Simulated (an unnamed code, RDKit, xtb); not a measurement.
**C4H7BF2O: ranking a sample of isomers**

Which of a sample of isomers of C4H7BF2O is the most stable in the gas at 298.15 K, and what are its properties? The sample is small against all isomers, and the most stable one of this formula need not be in it.

The funnel: GFN2-xTB relaxations, single points with a density functional, relaxations at PBE0-D3(BJ)/def2-SVP, harmonic vibrations (at GFN2-xTB), and a last energy at a higher level. All values are calculated.

### 1 Candidates

Isomers were taken from a list of plausible structures; this is a sample, not all of them. That gives 14 candidates.

| label | SMILES | spin |
| --- | --- | --- |
| c013 | C=C(C)B(F)OCF | singlet |
| c046 | C=C(CB(F)F)OC | singlet |
| c250 | C[C@@H](B(F)F)[C@H]1CO1 | singlet |
| c345 | O[C@H]1C[C@@H](B(F)F)C1 | singlet |
| c382 | FB(F)[C@@H]1CCOC1 | singlet |
| c444 | FB(F)COC1CC1 | singlet |
| c483 | C=CCB(F)OCF | singlet |
| c573 | C=CBO[C@H](F)CF | singlet |
| c651 | B[C@H](OCF)C(=C)F | singlet |
| c711 | B[C@@H]1[C@H](F)O[C@H]1CF | singlet |
| c729 | C[C@@]1(B(F)F)C[C@H]1O | singlet |
| c759 | COC1(B(F)F)CC1 | singlet |
| c772 | C=C(C)OCB(F)F | singlet |
| c968 | C[C@@H]1CO[C@H]1B(F)F | singlet |

Candidates are built by distance geometry, with a force field where one applies, in up to four conformers (letters a to d).

### 2 Cheap relaxation of all starts

All 43 starts are relaxed the same way. One of them, c711c (taken from a list of plausible isomers, embedded by distance geometry and UFF), in full:

File start.xyz:

```xyz
15
c711c
C      0.251373    -1.463348    -0.115497
C      1.314292    -1.720502     1.018003
C      1.448762    -0.884461    -0.870375
C      1.777179    -1.648197    -2.106359
B     -0.907340    -0.364827     0.238509
F      1.116739    -0.909367     2.103851
F      2.040778    -3.029166    -1.815199
O      2.331330    -1.173611     0.204930
H     -0.553340     0.718720     0.663117
H     -2.034598    -0.625055     0.022752
H     -0.181429    -2.395207    -0.521183
H      1.445389    -2.759340     1.190913
H      1.417063     0.195811    -1.056759
H      0.954214    -1.565252    -2.843824
H      2.732227    -1.258692    -2.584906
```

The run is started by

```
$ xtb start.xyz --gfn 2 --opt
```

Standard output, cut to the lines that bear on the results:

```text
* xtb version 6.7.1
[...]
          :  # basis functions                  39          :
[...]
          :  # electrons                        46          :
[...]
          :  Hamiltonian                  GFN2-xTB          :
[...]
          :  net charge                          0          :
          :  unpaired electrons                  0          :
[...]
   *** convergence criteria satisfied after 11 iterations ***
[...]
   *** GEOMETRY OPTIMIZATION CONVERGED AFTER 31 ITERATIONS ***
[...]
   *** convergence criteria satisfied after 3 iterations ***
[...]
         ::                     SUMMARY                     ::
         :::::::::::::::::::::::::::::::::::::::::::::::::::::
         :: total energy             -26.868405447338 Eh    ::
         :: gradient norm              0.000477691483 Eh/a0 ::
         :: HOMO-LUMO gap              3.996653895241 eV    ::
         ::.................................................::
         :: SCC energy               -27.055547948858 Eh    ::
         :: -> isotropic ES            0.065959149036 Eh    ::
         :: -> anisotropic ES          0.001405367565 Eh    ::
         :: -> anisotropic XC         -0.010479085514 Eh    ::
         :: -> dispersion             -0.008905070320 Eh    ::
         :: repulsion energy           0.187142501520 Eh    ::
         :: add. restraining           0.000000000000 Eh    ::
         :: total charge              -0.000000000000 e     ::
         :::::::::::::::::::::::::::::::::::::::::::::::::::::
[...]
        23        2.0000           -0.4332827             -11.7902 (HOMO)
        24                         -0.2864084              -7.7936 (LUMO)
[...]
          | TOTAL ENERGY              -26.868405447338 Eh   |
          | GRADIENT NORM               0.000477691483 Eh/α |
          | HOMO-LUMO GAP               3.996653895241 eV   |
           -------------------------------------------------
[...]
```

### 3 What the search left

43 of the 43 relaxations converged; 9 ended on a minimum already found. 34 distinct structures remain, the lowest 22 here:

| label | start | SMILES after | spin | energy (kcal/mol) |
| --- | --- | --- | --- | --- |
| c382a | drawn | FB(F)[C@@H]1CCOC1 | singlet | 0.0 |
| c382b | drawn | FB(F)[C@@H]1CCOC1 | singlet | 0.3 |
| c345b | drawn | O[C@H]1C[C@@H](B(F)F)C1 | singlet | 9.9 |
| c345a | drawn | O[C@H]1C[C@@H](B(F)F)C1 | singlet | 12.0 |
| c729c | drawn | C[C@@]1(B(F)F)C[C@H]1O | singlet | 14.4 |
| c729b | drawn | C[C@@]1(B(F)F)C[C@H]1O | singlet | 15.7 |
| c250a | drawn | C[C@@H](B(F)F)[C@H]1CO1 | singlet | 16.9 |
| c968a | drawn | C[C@@H]1CO[C@H]1B(F)F | singlet | 17.4 |
| c046d | drawn | C=C(CB(F)F)OC | singlet | 17.6 |
| c250c | drawn | C[C@@H](B(F)F)[C@H]1CO1 | singlet | 18.3 |
| c759b | drawn | COC1(B(F)F)CC1 | singlet | 19.6 |
| c046c | drawn | C=C(CB(F)F)OC | singlet | 19.7 |
| c772c | drawn | C=C(C)OCB(F)F | singlet | 20.4 |
| c013a | drawn | C=C(C)B(F)OCF | singlet | 22.2 |
| c013b | drawn | C=C(C)B(F)OCF | singlet | 22.7 |
| c772b | drawn | C=C(C)OCB(F)F | singlet | 23.7 |
| c444b | drawn | FB(F)COC1CC1 | singlet | 24.3 |
| c444a | drawn | FB(F)COC1CC1 | singlet | 24.8 |
| c013c | drawn | C=C(C)B(F)OCF | singlet | 24.8 |
| c013d | drawn | C=C(C)B(F)OCF | singlet | 24.9 |
| c483a | drawn | C=CCB(F)OCF | singlet | 25.0 |
| c483b | drawn | C=CCB(F)OCF | singlet | 26.2 |

### 4 Screening with a density functional

A choice of the minima (the low ones first, few conformers of a pattern, up to a cap) and the lowest that fell apart get a single point at r2SCAN-D4/def2-SVP on the tight-binding geometry, and one at HF/STO-3G for comparison. The lowest singlets are also tried as triplets at the same geometry (label ending in t). Within 30 kcal/mol but not screened, among others: c444b, c444a, c013c, c013d, c483a, c483b, c483c, c483d. The first, c382a:

File input.yaml:

```yaml
crystal:
  periodic: [false, false, false]
  atoms:
    - {symbol: C, position_ang: [-0.966884, -0.317976, 0.050195]}
    - {symbol: C, position_ang: [-0.448411, -0.149844, 1.498924]}
    - {symbol: C, position_ang: [1.066539, -0.431185, 1.382392]}
    - {symbol: C, position_ang: [0.339824, -0.066790, -0.735283]}
    - {symbol: B, position_ang: [-2.151736, 0.656523, -0.319462]}
    - {symbol: F, position_ang: [-3.349299, 0.243560, -0.676261]}
    - {symbol: F, position_ang: [-2.027096, 1.967542, -0.285099]}
    - {symbol: O, position_ang: [1.339774, -0.698287, 0.022126]}
    - {symbol: H, position_ang: [-1.248155, -1.363518, -0.100637]}
    - {symbol: H, position_ang: [-0.618465, 0.865884, 1.854816]}
    - {symbol: H, position_ang: [-0.941535, -0.841188, 2.178205]}
    - {symbol: H, position_ang: [1.645840, 0.439122, 1.717727]}
    - {symbol: H, position_ang: [1.381498, -1.305490, 1.955464]}
    - {symbol: H, position_ang: [0.339679, -0.510783, -1.730339]}
    - {symbol: H, position_ang: [0.532215, 1.013380, -0.814244]}
basis:
  gaussian:
    orbitals: def2-SVP
scf:
  lower_state_search: off
hamiltonian:
  xc: {name: r2SCAN}
  dispersion: d4
```

The run is started by

```
$ dft run input.yaml --threads 4 --pin off --max-ram 7830MiB --events-out events.jsonl --progress --plain --runs-dir runs
```

Standard output, cut to the lines that bear on the results:

```text
Warning: RAYON_NUM_THREADS=4 ignored (pool sized by the plan → 4); use --threads N
Functional definition: r2SCAN
  name "r2SCAN"
[...]
1631 factors; their error is unknown
[...]
mean field -12406.62792649 eV, -455.9351667840 hartree, gradient 5.2e-6 eV, S^2 0.000000; 0 other end points of the search recorded, 0 dependent functions left out
reference -12406.62793726 eV, -455.9351671800 hartree; 31, 31 occupied and 116, 116 virtual orbitals, 1631 factors
Total energy: -12406.71515681 eV, -455.9383724393 hartree
Checks for a lower state left out: stability, starts, cluster_reference, orbital_swaps, neighbouring_geometries, increment
```

It took 3.3 s on 4 threads of Arm Neoverse N1, shared host; peak memory 0.2 GiB.

Relative energies in kcal/mol, each column from its lowest structure that stays in one piece:

| label | SMILES | spin | GFN2-xTB | HF/STO-3G | r2SCAN-D4/def2-SVP |
| --- | --- | --- | --- | --- | --- |
| c382a | FB(F)[C@@H]1CCOC1 | singlet | 0.0 | 0.0 | 0.0 |
| c382b | FB(F)[C@@H]1CCOC1 | singlet | 0.3 | 0.8 | 0.5 |
| c729c | C[C@@]1(B(F)F)C[C@H]1O | singlet | 14.4 | 41.7 | 8.2 |
| c729b | C[C@@]1(B(F)F)C[C@H]1O | singlet | 15.7 | 41.6 | 9.4 |
| c046d | C=C(CB(F)F)OC | singlet | 17.6 | 41.5 | 10.6 |
| c345b | O[C@H]1C[C@@H](B(F)F)C1 | singlet | 9.9 | 26.6 | 11.8 |
| c772c | C=C(C)OCB(F)F | singlet | 20.4 | 41.8 | 11.9 |
| c345a | O[C@H]1C[C@@H](B(F)F)C1 | singlet | 12.0 | 27.3 | 12.7 |
| c046c | C=C(CB(F)F)OC | singlet | 19.7 | 47.2 | 15.5 |
| c013a | C=C(C)B(F)OCF | singlet | 22.2 | 44.8 | 16.3 |
| c013b | C=C(C)B(F)OCF | singlet | 22.7 | 45.0 | 16.8 |
| c772b | C=C(C)OCB(F)F | singlet | 23.7 | 45.9 | 17.4 |
| c250c | C[C@@H](B(F)F)[C@H]1CO1 | singlet | 18.3 | 37.3 | 18.8 |
| c250a | C[C@@H](B(F)F)[C@H]1CO1 | singlet | 16.9 | 36.3 | 19.6 |
| c759b | COC1(B(F)F)CC1 | singlet | 19.6 | 41.7 | 20.2 |
| c968a | C[C@@H]1CO[C@H]1B(F)F | singlet | 17.4 | 22.2 | 20.9 |
| c729ct | C[C@@]1(B(F)F)C[C@H]1O | triplet | – | – | 150.4 |
| c382at | FB(F)[C@@H]1CCOC1 | triplet | – | – | 152.6 |

### 5 Refinement at PBE0-D3(BJ)/def2-SVP

6 candidates are relaxed at PBE0-D3(BJ)/def2-SVP (chosen among the lowest in one piece, one conformer a pattern). The first, c382a:

Edit input.yaml of step 4 so:

```diff
@@ -19,8 +19,5 @@
 basis:
-  gaussian:
-    orbitals: def2-SVP
-scf:
-  lower_state_search: off
-hamiltonian:
-  xc: {name: r2SCAN}
-  dispersion: d4
+  gaussian: {orbitals: def2-SVP}
+hamiltonian: {xc: {name: PBE0}, dispersion: d3bj}
+scf: {lower_state_search: "off"}
+relax: {f_tol: 0.006}
```

The run is started by

```
$ dft run input.yaml --threads 4 --pin off --max-ram 7830MiB --events-out events.jsonl --progress --plain --runs-dir runs
```

Standard output:

```text
Warning: RAYON_NUM_THREADS=4 ignored (pool sized by the plan → 4); use --threads N
The last accepted step is kept in runs//last_step.txt (removed where the run ends without a failure and the disk answers)
Functional definition: PBE0
  name "PBE0"
  parameter a = 0.25
  parameter kappa = 0.804
  parameter beta = 0.06672455060314922
  exchange = (1 - a)*pbe_x(kappa = kappa, mu = beta*pi^2/3) + a*exact_x
  correlation = pbe_c(beta = beta)
these checks for a lower state are left out or cut short: stability, starts, cluster_reference, orbital_swaps, neighbouring_geometries, increment
1642 factors; integrals over basis functions are off by at most 4.5e-4 eV
mean field evaluation 1: about -12393.5529 eV, gradient 5.4e1 eV
mean field evaluation 2: about -12391.7484 eV, gradient 6.3e1 eV
mean field evaluation 4: about -12399.7400 eV, gradient 2.1e0 eV
mean field evaluation 8: about -12399.8222 eV, gradient 2.0e-1 eV
mean field evaluation 16: about -12399.8222 eV, gradient 2.5e-5 eV
mean field -12399.82223294 eV, -455.6850621590 hartree, gradient 4.7e-6 eV, S^2 0.000000; 0 other end points of the search recorded, 0 dependent functions left out
the calculation of the forces begins
reference -12399.82226066 eV, -455.6850631779 hartree; 31, 31 occupied and 116, 116 virtual orbitals, 1642 factors
relax step   1: F+E_penalty+E_count = -12400.10801673 eV  Δ(F+E_penalty+E_count) = +0.000e0 eV  max|allowed force component| = 5.123e-1 eV/Å  Δτ_max = 0.0000 Å  (16 SCF iters, accepted)
these checks for a lower state are left out or cut short: stability, starts, cluster_reference, orbital_swaps, neighbouring_geometries, increment
1642 factors; integrals over basis functions are off by at most 4.5e-4 eV
mean field -12399.85114917 eV, -455.6861248112 hartree, gradient 1.5e-6 eV, S^2 0.000000; 0 other end points of the search recorded, 0 dependent functions left out
the calculation of the forces begins
reference -12399.85117690 eV, -455.6861258301 hartree; 31, 31 occupied and 116, 116 virtual orbitals, 1642 factors
relax step   2: F+E_penalty+E_count = -12400.13746579 eV  Δ(F+E_penalty+E_count) = -2.945e-2 eV  max|allowed force component| = 2.727e-1 eV/Å  Δτ_max = 0.0364 Å  (21 SCF iters, accepted)
these checks for a lower state are left out or cut short: stability, starts, cluster_reference, orbital_swaps, neighbouring_geometries, increment
1642 factors; integrals over basis functions are off by at most 4.6e-4 eV
mean field evaluation 32: about -12399.8481 eV, gradient 1.6e-6 eV
mean field -12399.84812492 eV, -455.6860136720 hartree, gradient 1.6e-6 eV, S^2 0.000000; 0 other end points of the search recorded, 0 dependent functions left out
the calculation of the forces begins
reference -12399.84815259 eV, -455.6860146889 hartree; 31, 31 occupied and 116, 116 virtual orbitals, 1642 factors
relax step   3: F+E_penalty+E_count = -12400.13476704 eV  Δ(F+E_penalty+E_count) = +2.699e-3 eV  max|allowed force component| = 4.286e-1 eV/Å  Δτ_max = 0.0488 Å  (20 SCF iters, rejected (line search))
[... from here on, the SCF cycles and remarks between the steps are left out ...]
relax step   4: F+E_penalty+E_count = -12400.14197931 eV  Δ(F+E_penalty+E_count) = -4.514e-3 eV  max|allowed force component| = 1.138e-1 eV/Å  Δτ_max = 0.0244 Å  (21 SCF iters, accepted)
relax step   5: F+E_penalty+E_count = -12400.12854265 eV  Δ(F+E_penalty+E_count) = +1.344e-2 eV  max|allowed force component| = 4.675e-1 eV/Å  Δτ_max = 0.0462 Å  (20 SCF iters, rejected (line search))
relax step   6: F+E_penalty+E_count = -12400.14351077 eV  Δ(F+E_penalty+E_count) = -1.531e-3 eV  max|allowed force component| = 2.436e-2 eV/Å  Δτ_max = 0.0231 Å  (21 SCF iters, accepted)
relax step   7: F+E_penalty+E_count = -12400.14430531 eV  Δ(F+E_penalty+E_count) = -7.945e-4 eV  max|allowed force component| = 1.811e-2 eV/Å  Δτ_max = 0.0385 Å  (21 SCF iters, accepted)
relax step   8: F+E_penalty+E_count = -12400.14570205 eV  Δ(F+E_penalty+E_count) = -1.397e-3 eV  max|allowed force component| = 5.256e-2 eV/Å  Δτ_max = 0.0723 Å  (20 SCF iters, accepted)
relax step   9: F+E_penalty+E_count = -12400.14540018 eV  Δ(F+E_penalty+E_count) = +3.019e-4 eV  max|allowed force component| = 1.765e-1 eV/Å  Δτ_max = 0.0968 Å  (20 SCF iters, rejected (line search))
relax step  10: F+E_penalty+E_count = -12400.14562193 eV  Δ(F+E_penalty+E_count) = +8.012e-5 eV  max|allowed force component| = 1.760e-1 eV/Å  Δτ_max = 0.0484 Å  (20 SCF iters, rejected (line search))
relax step  11: F+E_penalty+E_count = -12400.14658292 eV  Δ(F+E_penalty+E_count) = -8.809e-4 eV  max|allowed force component| = 1.413e-2 eV/Å  Δτ_max = 0.0235 Å  (21 SCF iters, accepted)
relax step  12: F+E_penalty+E_count = -12400.14652596 eV  Δ(F+E_penalty+E_count) = +5.695e-5 eV  max|allowed force component| = 2.074e-1 eV/Å  Δτ_max = 0.0549 Å  (20 SCF iters, rejected (line search))
relax step  13: F+E_penalty+E_count = -12400.14711361 eV  Δ(F+E_penalty+E_count) = -5.307e-4 eV  max|allowed force component| = 6.855e-2 eV/Å  Δτ_max = 0.0268 Å  (21 SCF iters, accepted)
relax step  14: F+E_penalty+E_count = -12400.14801077 eV  Δ(F+E_penalty+E_count) = -8.972e-4 eV  max|allowed force component| = 1.562e-2 eV/Å  Δτ_max = 0.0273 Å  (21 SCF iters, accepted)
relax step  15: F+E_penalty+E_count = -12400.14907205 eV  Δ(F+E_penalty+E_count) = -1.061e-3 eV  max|allowed force component| = 4.674e-2 eV/Å  Δτ_max = 0.0411 Å  (20 SCF iters, accepted)
relax step  16: F+E_penalty+E_count = -12400.15027181 eV  Δ(F+E_penalty+E_count) = -1.200e-3 eV  max|allowed force component| = 1.163e-1 eV/Å  Δτ_max = 0.0631 Å  (20 SCF iters, accepted)
relax step  17: F+E_penalty+E_count = -12400.15084687 eV  Δ(F+E_penalty+E_count) = -5.751e-4 eV  max|allowed force component| = 1.338e-1 eV/Å  Δτ_max = 0.0305 Å  (21 SCF iters, accepted)
relax step  18: F+E_penalty+E_count = -12400.15194351 eV  Δ(F+E_penalty+E_count) = -1.097e-3 eV  max|allowed force component| = 1.263e-1 eV/Å  Δτ_max = 0.0406 Å  (20 SCF iters, accepted)
relax step  19: F+E_penalty+E_count = -12400.15082370 eV  Δ(F+E_penalty+E_count) = +1.120e-3 eV  max|allowed force component| = 2.631e-1 eV/Å  Δτ_max = 0.0704 Å  (20 SCF iters, rejected (line search))
relax step  20: F+E_penalty+E_count = -12400.15298563 eV  Δ(F+E_penalty+E_count) = -1.042e-3 eV  max|allowed force component| = 1.255e-1 eV/Å  Δτ_max = 0.0348 Å  (20 SCF iters, accepted)
relax step  21: F+E_penalty+E_count = -12400.15451055 eV  Δ(F+E_penalty+E_count) = -1.525e-3 eV  max|allowed force component| = 6.034e-2 eV/Å  Δτ_max = 0.0572 Å  (20 SCF iters, accepted)
relax step  22: F+E_penalty+E_count = -12400.15506206 eV  Δ(F+E_penalty+E_count) = -5.515e-4 eV  max|allowed force component| = 4.248e-2 eV/Å  Δτ_max = 0.0347 Å  (20 SCF iters, accepted)
relax step  23: F+E_penalty+E_count = -12400.15532636 eV  Δ(F+E_penalty+E_count) = -2.643e-4 eV  max|allowed force component| = 3.618e-2 eV/Å  Δτ_max = 0.0158 Å  (21 SCF iters, accepted)
relax step  24: F+E_penalty+E_count = -12400.15551339 eV  Δ(F+E_penalty+E_count) = -1.870e-4 eV  max|allowed force component| = 2.417e-2 eV/Å  Δτ_max = 0.0189 Å  (21 SCF iters, accepted)
relax step  25: F+E_penalty+E_count = -12400.15560730 eV  Δ(F+E_penalty+E_count) = -9.391e-5 eV  max|allowed force component| = 1.179e-2 eV/Å  Δτ_max = 0.0172 Å  (21 SCF iters, accepted)
relax step  26: F+E_penalty+E_count = -12400.15555902 eV  Δ(F+E_penalty+E_count) = +4.828e-5 eV  max|allowed force component| = 4.036e-2 eV/Å  Δτ_max = 0.0087 Å  (22 SCF iters, rejected (line search))
relax step  27: F+E_penalty+E_count = -12400.15562683 eV  Δ(F+E_penalty+E_count) = -1.954e-5 eV  max|allowed force component| = 8.901e-3 eV/Å  Δτ_max = 0.0043 Å  (13 SCF iters, accepted)
relax step  28: F+E_penalty+E_count = -12400.15565186 eV  Δ(F+E_penalty+E_count) = -2.503e-5 eV  max|allowed force component| = 7.835e-3 eV/Å  Δτ_max = 0.0111 Å  (22 SCF iters, accepted)
relax step  29: F+E_penalty+E_count = -12400.15566284 eV  Δ(F+E_penalty+E_count) = -1.098e-5 eV  max|allowed force component| = 8.588e-3 eV/Å  Δτ_max = 0.0089 Å  (14 SCF iters, accepted)
relax step  30: F+E_penalty+E_count = -12400.15567553 eV  Δ(F+E_penalty+E_count) = -1.269e-5 eV  max|allowed force component| = 8.444e-3 eV/Å  Δτ_max = 0.0058 Å  (13 SCF iters, accepted)
relax step  31: F+E_penalty+E_count = -12400.15569167 eV  Δ(F+E_penalty+E_count) = -1.613e-5 eV  max|allowed force component| = 1.322e-2 eV/Å  Δτ_max = 0.0135 Å  (22 SCF iters, accepted)
relax step  32: F+E_penalty+E_count = -12400.15569671 eV  Δ(F+E_penalty+E_count) = -5.044e-6 eV  max|allowed force component| = 1.090e-2 eV/Å  Δτ_max = 0.0045 Å  (13 SCF iters, accepted)
relax step  33: F+E_penalty+E_count = -12400.15570209 eV  Δ(F+E_penalty+E_count) = -5.381e-6 eV  max|allowed force component| = 7.488e-3 eV/Å  Δτ_max = 0.0118 Å  (22 SCF iters, accepted)
these checks for a lower state are left out or cut short: stability, starts, cluster_reference, orbital_swaps, neighbouring_geometries, increment
1642 factors; integrals over basis functions are off by at most 4.8e-4 eV
mean field -12399.86878545 eV, -455.6867729325 hartree, gradient 2.0e-6 eV, S^2 0.000000; 0 other end points of the search recorded, 0 dependent functions left out
the calculation of the forces begins
reference -12399.86881318 eV, -455.6867739515 hartree; 31, 31 occupied and 116, 116 virtual orbitals, 1642 factors
relax step  34: F+E_penalty+E_count = -12400.15570411 eV  Δ(F+E_penalty+E_count) = -2.015e-6 eV  max|allowed force component| = 3.703e-3 eV/Å  Δτ_max = 0.0005 Å  (12 SCF iters, accepted)
Total energy: -12400.15573184 eV, -455.6973180175 hartree
Atom 0 at    -0.914975    -0.298690     0.058858 Å, force    -0.000206     0.000425     0.000013 eV/Å
Atom 1 at    -0.401567    -0.011902     1.480744 Å, force    -0.001135     0.000174     0.000074 eV/Å
Atom 2 at     1.032060    -0.525459     1.396338 Å, force    -0.000876     0.000789    -0.000467 eV/Å
Atom 3 at     0.345015     0.036032    -0.745477 Å, force    -0.000808    -0.001488     0.002198 eV/Å
Atom 4 at    -2.175605     0.547669    -0.305179 Å, force    -0.003703     0.002102    -0.001951 eV/Å
Atom 5 at    -3.353495     0.005344    -0.559068 Å, force     0.003267     0.001603     0.001053 eV/Å
Atom 6 at    -2.117593     1.868400    -0.353717 Å, force     0.000331    -0.003611     0.000579 eV/Å
Atom 7 at     1.440593    -0.335637     0.060555 Å, force     0.000798    -0.000100    -0.000786 eV/Å
Atom 8 at    -1.138074    -1.374120    -0.034290 Å, force     0.000470    -0.000058     0.000103 eV/Å
Atom 9 at    -0.411919     1.072877     1.676380 Å, force     0.000090    -0.000629    -0.000002 eV/Å
Atom 10 at    -0.991056    -0.504824     2.267336 Å, force     0.000462     0.000228    -0.000268 eV/Å
Atom 11 at     1.714518     0.014311     2.073815 Å, force     0.000551     0.000250     0.000404 eV/Å
Atom 12 at     1.082221    -1.600400     1.655944 Å, force     0.000246    -0.000415    -0.000188 eV/Å
Atom 13 at     0.394747    -0.511615    -1.700511 Å, force     0.000306    -0.000234    -0.000572 eV/Å
Atom 14 at     0.388919     1.118964    -0.973203 Å, force     0.000207     0.000964    -0.000190 eV/Å
Dipole moment:    -0.044018    -0.130071     0.213330 e Å
Checks for a lower state left out: stability, starts, cluster_reference, orbital_swaps, neighbouring_geometries, increment
```

It took 2.3 min on 4 threads of Arm Neoverse N1, shared host; peak memory 0.4 GiB.

Energy change by step (eV): 0.0000, -0.0294, -0.0267, -0.0340, -0.0205, -0.0355, -0.0363, -0.0377, -0.0374, -0.0376, -0.0386, -0.0385, -0.0391, -0.0400, -0.0411, -0.0423, -0.0428, -0.0439, -0.0428, -0.0450, -0.0465, -0.0470, -0.0473, -0.0475, -0.0476, -0.0475, -0.0476, -0.0476, -0.0476, -0.0477.

After the run. Bond lengths: C1–C2 1.539 Å, C2–C3 1.525 Å, C1–C4 1.532 Å, C1–B5 1.561 Å, B5–F6 1.321 Å, B5–F7 1.323 Å, C3–O8 1.410 Å, C4–O8 1.410 Å, C1–H9 1.102 Å, C2–H10 1.102 Å, C2–H11 1.100 Å, C3–H12 1.103 Å, C3–H13 1.107 Å, C4–H14 1.102 Å, C4–H15 1.107 Å. Some angles: C1–C2–C3 101.5°, C2–C1–C4 99.8°, C2–C1–B5 112.6°, C4–C1–B5 115.0°, C2–C3–O8 106.2°, C1–C4–O8 106.3°, C1–B5–F6 122.8°, C1–B5–F7 121.0°, F6–B5–F7 116.2°, C3–O8–C4 110.6°.

(Continued in part 2 of 2.)
